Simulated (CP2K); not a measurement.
**C2H8NPSi (SMILES C/C=N/[SiH2]P): GFN1-xTB**

What is the vertical electron affinity of C2H8NPSi at GFN1-xTB? 

Program for the calculation: CP2K 2026.2.

4 further runs of the same task are left out: 4 set aside as unsound or not needed.

## 1. The structure to begin with

C2H8NPSi: 13 atoms, total charge 0, spin state singlet. SMILES: `C/C=N/[SiH2]P`. Geometry: relaxed at GFN2-xTB. This is one conformer, not always the lowest.

Bond lengths: C1–C2 1.488 Å, C2–N3 1.254 Å, N3–Si4 1.711 Å, Si4–P5 2.249 Å, C1–H6 1.089 Å, C1–H7 1.086 Å, C1–H8 1.090 Å, C2–H9 1.098 Å, Si4–H10 1.470 Å, Si4–H11 1.460 Å, P5–H12 1.384 Å, P5–H13 1.381 Å. Some angles: C1–C2–N3 121.8°, C2–N3–Si4 137.0°, N3–Si4–P5 107.6°, C1–C2–H9 115.0°, N3–C2–H9 123.2°, C2–C1–H6 109.5°, C2–C1–H7 110.5°, C2–C1–H8 109.7°, N3–Si4–H10 119.0°, N3–Si4–H11 103.0°.

## 2. Energy and gradient at GFN1-xTB

Contents of molecule.xyz:

```xyz
13

C     -1.523330     1.466800     1.046350
C     -1.117610     0.407870     0.082950
N     -0.153500    -0.359880     0.312690
Si     0.670650    -1.614140    -0.508750
P      2.672330    -0.810710    -1.146520
H     -2.555020     1.302680     1.355250
H     -0.874090     1.457680     1.917000
H     -1.476890     2.441580     0.561840
H     -1.726780     0.352870    -0.828620
H      0.065290    -2.190720    -1.717740
H      0.871470    -2.614620     0.534750
H      2.186430     0.373530    -1.673230
H      2.961050    -0.212930     0.064020
```

Contents of run.inp:

```
&GLOBAL
  PROJECT run
  RUN_TYPE ENERGY_FORCE
  PRINT_LEVEL MEDIUM
&END GLOBAL

&FORCE_EVAL
  METHOD Quickstep
  &DFT
    CHARGE 0
    MULTIPLICITY 1
    ! Quickstep
    &QS
      METHOD XTB
      EPS_DEFAULT 1.0E-10
      &XTB
        GFN_TYPE TBLITE
        &TBLITE
          METHOD GFN1
        &END TBLITE
        CHECK_ATOMIC_CHARGES F
      &END XTB
    &END QS
    &POISSON
      PERIODIC NONE
      POISSON_SOLVER ANALYTIC
    &END POISSON
    &SCF
      SCF_GUESS ATOMIC
      EPS_SCF 1.0E-07
      MAX_SCF 150
      ADDED_MOS 2
      &DIAGONALIZATION
        ALGORITHM STANDARD
      &END DIAGONALIZATION
      &MIXING
        METHOD DIRECT_P_MIXING
        ALPHA 0.4
      &END MIXING
      &SMEAR ON
        METHOD FERMI_DIRAC
        ELECTRONIC_TEMPERATURE [K] 300
      &END SMEAR
    &END SCF
    ! extra output
    &PRINT
      &MOMENTS
        PERIODIC F
        REFERENCE COM
        MAX_MOMENT 1
      &END MOMENTS
      &MO ON
        ENERGIES T
        OCCUPATION_NUMBERS T
        NDIGITS 6
        &EACH
          QS_SCF 0
        &END EACH
        ADD_LAST NUMERIC
      &END MO
      &HIRSHFELD OFF
      &END HIRSHFELD
    &END PRINT
  &END DFT
  &SUBSYS
    &CELL
      ABC [angstrom] 13.5 13.1 11.6
      PERIODIC NONE
    &END CELL
    &TOPOLOGY
      COORD_FILE_NAME molecule.xyz
      COORD_FILE_FORMAT XYZ
      &CENTER_COORDINATES
      &END CENTER_COORDINATES
    &END TOPOLOGY
  &END SUBSYS
  ! extra output
  &PRINT
    &FORCES ON
    &END FORCES
  &END PRINT
&END FORCE_EVAL
```

Launch:

```sh
$ OMP_NUM_THREADS=1 cp2k.psmp run.inp > run.out
```

The program printed:

```text
CP2K| version string:                                       CP2K version 2026.2
[...]
 GLOBAL| Method name                                                        CP2K
[...]
 GLOBAL| Run type                                                   ENERGY_FORCE
[...]
                             - Atoms:                                         13
[...]
                             - Spherical basis functions:                     46
[...]
 Number of electrons:                                                         30
[...]
  *** SCF run converged in    14 steps ***
[...]
  Fermi energy:                                                -0.30998903938042
[...]
 TB_DIPOLE| Moment [Debye]         -0.80617986       1.36390992      -0.19448963
 TB_DIPOLE| Derivative [a.u.]       0.00000000       0.00000000       0.00000000
[...]
 ENERGY| Total FORCE_EVAL ( QS ) energy [hartree]            -16.234232258347312
 FORCES| Atomic forces [hartree/bohr]
 FORCES|   Atom     x               y               z               |f|
 FORCES|      1 -1.72282071E-03  4.29365920E-03  2.00760614E-03   5.04322347E-03
 FORCES|      2 -1.65055280E-02  1.31281238E-02 -3.10507054E-03   2.13171657E-02
 FORCES|      3  7.53960489E-03 -1.82662308E-02 -5.21882384E-03   2.04386142E-02
 FORCES|      4  2.25533606E-02 -5.03976166E-04 -1.87314677E-03   2.26366239E-02
 FORCES|      5 -4.61051860E-03 -9.21213954E-03 -1.37416945E-03   1.03927253E-02
 FORCES|      6 -9.89427873E-04 -1.25803680E-04  8.14161445E-04   1.28749871E-03
 FORCES|      7  7.76438833E-04  5.14093825E-04  1.70998354E-03   1.94709872E-03
 FORCES|      8  2.43546299E-04  1.40177350E-03  5.84694052E-05   1.42397417E-03
 FORCES|      9 -1.73615086E-03  1.44566078E-03  8.55531342E-04   2.41579982E-03
 FORCES|     10 -1.96239807E-03  4.13592573E-04  6.69148065E-03   6.98555498E-03
 FORCES|     11 -3.85829519E-03  4.77734661E-04 -3.57472842E-03   5.28141605E-03
 FORCES|     12 -2.08109863E-03  4.05289272E-03 -2.94928227E-03   5.42726237E-03
 FORCES|     13  2.35328733E-03  2.38061903E-03  5.95798877E-03   6.83395481E-03
[...]
```

It took 0.28 s on 1 thread of Arm Neoverse V1, shared host.

## 3. The doublet anion

molecule.xyz is that of step 2.

Contents of calc.inp:

```
&FORCE_EVAL
    METHOD QS
    &DFT
        CHARGE -1
        MULTIPLICITY 2
        UKS T
        # Quickstep
        &QS
            METHOD XTB
            EPS_DEFAULT 1.0E-10
            &XTB
                GFN_TYPE TBLITE
                &TBLITE
                    METHOD GFN1
                &END TBLITE
                CHECK_ATOMIC_CHARGES F
            &END XTB
        &END QS
        &POISSON
            PERIODIC NONE
            POISSON_SOLVER ANALYTIC
        &END POISSON
        # self-consistent field
        &SCF
            SCF_GUESS ATOMIC
            EPS_SCF 1.0E-07
            MAX_SCF 150
            ADDED_MOS 4
            &DIAGONALIZATION
                ALGORITHM STANDARD
            &END DIAGONALIZATION
            &MIXING
                METHOD DIRECT_P_MIXING
                ALPHA 0.4
            &END MIXING
            &SMEAR ON
                METHOD FERMI_DIRAC
                ELECTRONIC_TEMPERATURE [K] 300
            &END SMEAR
        &END SCF
        &PRINT
            &MOMENTS
                PERIODIC F
                REFERENCE COM
                MAX_MOMENT 1
            &END MOMENTS
            &MO ON
                ENERGIES T
                OCCUPATION_NUMBERS T
                NDIGITS 6
                &EACH
                    QS_SCF 0
                &END EACH
                ADD_LAST NUMERIC
            &END MO
            &HIRSHFELD OFF
            &END HIRSHFELD
        &END PRINT
    &END DFT
    &SUBSYS
        # box in angstrom
        &CELL
            ABC [angstrom] 13.5 13.1 11.6
            PERIODIC NONE
        &END CELL
        &TOPOLOGY
            COORD_FILE_NAME molecule.xyz
            COORD_FILE_FORMAT XYZ
            &CENTER_COORDINATES
            &END CENTER_COORDINATES
        &END TOPOLOGY
    &END SUBSYS
    &PRINT
        &FORCES ON
        &END FORCES
    &END PRINT
&END FORCE_EVAL

&GLOBAL
    PROJECT calc
    RUN_TYPE ENERGY_FORCE
    PRINT_LEVEL MEDIUM
&END GLOBAL
```

Launch:

```sh
$ OMP_NUM_THREADS=1 cp2k.psmp -i calc.inp -o calc.out
```

The program printed:

```text
CP2K| version string:                                       CP2K version 2026.2
[...]
 GLOBAL| Method name                                                        CP2K
[...]
 GLOBAL| Run type                                                   ENERGY_FORCE
[...]
                             - Atoms:                                         13
[...]
                             - Spherical basis functions:                     46
[...]
 Number of electrons:                                                         16
[...]
  *** SCF run converged in    18 steps ***
[...]
  Fermi energy:                                                -0.04369470498867
[...]
 TB_DIPOLE| Moment [Debye]          2.57974390       0.03855769      -1.18340298
 TB_DIPOLE| Derivative [a.u.]       0.00000000       0.00000000       0.00000000
[...]
 ENERGY| Total FORCE_EVAL ( QS ) energy [hartree]            -16.397824674248014
 FORCES| Atomic forces [hartree/bohr]
 FORCES|   Atom     x               y               z               |f|
 FORCES|      1 -3.73747109E-03  5.41500198E-03  2.88461527E-03   7.18414518E-03
 FORCES|      2 -9.96417832E-02  7.53820603E-02 -3.12530943E-02   1.28793229E-01
 FORCES|      3  1.08675436E-01 -1.16950331E-01 -1.82730157E-03   1.59659229E-01
 FORCES|      4 -1.15311645E-02  2.94266519E-02  2.73668639E-02   4.18071864E-02
 FORCES|      5  1.55659841E-02 -1.17817334E-02 -1.18481996E-02   2.28361322E-02
 FORCES|      6 -6.90610710E-03  2.55674819E-03  6.15213799E-03   9.59583652E-03
 FORCES|      7  1.58979059E-03  9.80372683E-04  3.43869101E-03   3.91320336E-03
 FORCES|      8 -2.05957536E-04  8.89540913E-03  1.41066335E-03   9.00892298E-03
 FORCES|      9 -4.35659261E-03  4.29782555E-03 -7.39280701E-04   6.16423066E-03
 FORCES|     10  1.74564279E-03 -2.91682298E-03  5.47910127E-03   6.44792026E-03
 FORCES|     11  1.60387584E-03 -3.34162147E-03 -6.39848138E-03   7.39455311E-03
 FORCES|     12 -3.43218675E-03  4.96227585E-03 -2.70908577E-03   6.61386674E-03
 FORCES|     13  6.30533056E-04  3.07416376E-03  8.04337046E-03   8.63387879E-03
[...]
```

Run time: 0.32 s. Hardware: 1 thread of Arm Neoverse V1, shared host.

## 4. Outcome

At GFN1-xTB:

| quantity | value |
| --- | --- |
| singlet C2H8NPSi: total energy | -16.23423 Eh |
| singlet C2H8NPSi: dipole moment (from atomic charges alone) | 1.60 D |
| singlet C2H8NPSi: HOMO energy | -10.55 eV |
| singlet C2H8NPSi: LUMO energy | -7.54 eV |
| singlet C2H8NPSi: HOMO–LUMO gap | 3.01 eV |
| singlet C2H8NPSi: largest force on an atom | 1.164 eV/Å |
| doublet anion: total energy | -16.39782 Eh |
| doublet anion: HOMO energy (highest over α and β) | -1.44 eV |
| doublet anion: LUMO energy (lowest over α and β) | -0.93 eV |
| doublet anion: largest force on an atom | 8.210 eV/Å |
| vertical electron affinity (to the doublet anion) | 4.452 eV |

What this shows: At fixed nuclei the extra electron is bound by 4.45 eV (103 kcal/mol). The largest force (singlet C2H8NPSi) is 1.16 eV/Å: the shape isn't a stationary point for this species at this level. A minimal valence basis can't be trusted even for the sign of an electron affinity. No empirical shift is applied, and without it xTB methods put this difference several eV too high. The dipole (singlet C2H8NPSi) comes from point charges on the atoms alone, without atomic dipoles, so it is partial.
